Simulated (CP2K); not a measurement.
# CH3BCl2 (BCl2Me) in CP2K

Wanted: energy and forces of CH3BCl2 (BCl2Me).

The results are computed with CP2K 2026.2.

1 further run of the same task is left out (set aside as unsound or not needed).

### Step 1. The molecule

The species is CH3BCl2 (7 atoms), meant as a singlet with charge 0. As SMILES, `CB(Cl)Cl`. Geometry: relaxed at GFN2-xTB.

Bond lengths: B1–Cl2 1.720 Å, B1–Cl3 1.718 Å, B1–C4 1.581 Å, C4–H5 1.090 Å, C4–H6 1.087 Å, C4–H7 1.087 Å. Angles: Cl2–B1–Cl3 118.1°, Cl2–B1–C4 120.8°, Cl3–B1–C4 121.1°, B1–C4–H5 110.0°, B1–C4–H6 112.7°, B1–C4–H7 112.3°, H5–C4–H6 106.7°, H5–C4–H7 106.3°, H6–C4–H7 108.5°.

### Step 2. The input as written

Input file mol.inp:

```
&GLOBAL
  PROJECT_NAME mol
  RUN_TYPE ENERGY_FORCE
  PRINT_LEVEL MEDIUM
&END GLOBAL

&FORCE_EVAL
  METHOD QS
  &DFT
    &QS
      METHOD PM6
      EPS_DEFAULT 1.0E-10
      &SE
        &COULOMB
          CUTOFF [angstrom] 50
          RC_RANGE [angstrom] 0
        &END COULOMB
        &EXCHANGE
          CUTOFF [angstrom] 50
          RC_RANGE [angstrom] 0
        &END EXCHANGE
      &END SE
    &END QS
    &POISSON
      PERIODIC NONE
      POISSON_SOLVER ANALYTIC
    &END POISSON
    &SCF
      SCF_GUESS ATOMIC
      EPS_SCF 1.0E-07
      MAX_SCF 80
      ADDED_MOS 2
      &DIAGONALIZATION
        ALGORITHM STANDARD
      &END DIAGONALIZATION
      &MIXING
        METHOD DIRECT_P_MIXING
        ALPHA 0.4
      &END MIXING
    &PRINT
      &MOMENTS
        PERIODIC F
        REFERENCE COM
        MAX_MOMENT 1
      &END MOMENTS
      &MO ON
        ENERGIES T
        OCCUPATION_NUMBERS T
        NDIGITS 6
        &EACH
          QS_SCF 0
        &END EACH
        ADD_LAST NUMERIC
      &END MO
      &HIRSHFELD OFF
      &END HIRSHFELD
    &END PRINT
  &END DFT
  &SUBSYS
    &CELL
      ABC 11.5 11.6 9.6
      PERIODIC NONE
    &END CELL
    &COORD
      B      0.407670     0.714760     0.010450
      Cl     2.127200     0.742520     0.021440
      Cl    -0.425000     2.216380    -0.044730
      C     -0.380800    -0.655270     0.017870
      H     -0.469810    -1.039470    -0.998600
      H     -1.392140    -0.555210     0.403330
      H      0.132870    -1.423710     0.590240
    &END COORD
    &TOPOLOGY
      &CENTER_COORDINATES
      &END CENTER_COORDINATES
    &END TOPOLOGY
  &END SUBSYS
  &PRINT
    &FORCES ON
    &END FORCES
  &END PRINT
&END FORCE_EVAL
```

On the command line:

```console
$ OMP_NUM_THREADS=1 cp2k.psmp -i mol.inp -o mol.out
```

Output:

```text
Possible matches for unknown subsection

 MOMENTS

   subsection MOMENTS in section %__ROOT__%FORCE_EVAL%DFT%ENERGY_CORRECTION%PRINT score:  110
   subsection MOMENTS in section %__ROOT__%FORCE_EVAL%DFT%REAL_TIME_PROPAGATION%PRINT score:  110
   subsection MOMENTS in section %__ROOT__%FORCE_EVAL%DFT%PRINT score:  110
   subsection MOMENTS_FT in section %__ROOT__%FORCE_EVAL%DFT%REAL_TIME_PROPAGATION%PRINT score:  107
   enum SILENT in section %__ROOT__%GLOBAL%PRINT for keyword _SECTION_PARAMETERS_ score:  106

 *******************************************************************************
 *   ___                                                                       *
 *  /   \                                                                      *
 * [ABORT]                                                                     *
 *  \___/               unknown subsection MOMENTS of section PRINT            *
 *    |                                                                        *
 *  O/|                                                                        *
 * /| |                                                                        *
 * / \                                               input/input_parsing.F:192 *
 *******************************************************************************

 ===== Routine Calling Stack =====

            6 section_vals_parse
            5 section_vals_parse
            4 section_vals_parse
            3 section_vals_parse
            2 section_vals_parse
            1 read_input
```

Wall time 1 s (1 thread of Intel Xeon 6975P-C (Granite Rapids), shared host); peak memory 0.16 GiB.

### Step 3. What went wrong

The program refused the input.

The telling line is `\___/               unknown subsection MOMENTS of section PRINT`. The fault: a section of the input isn't closed.
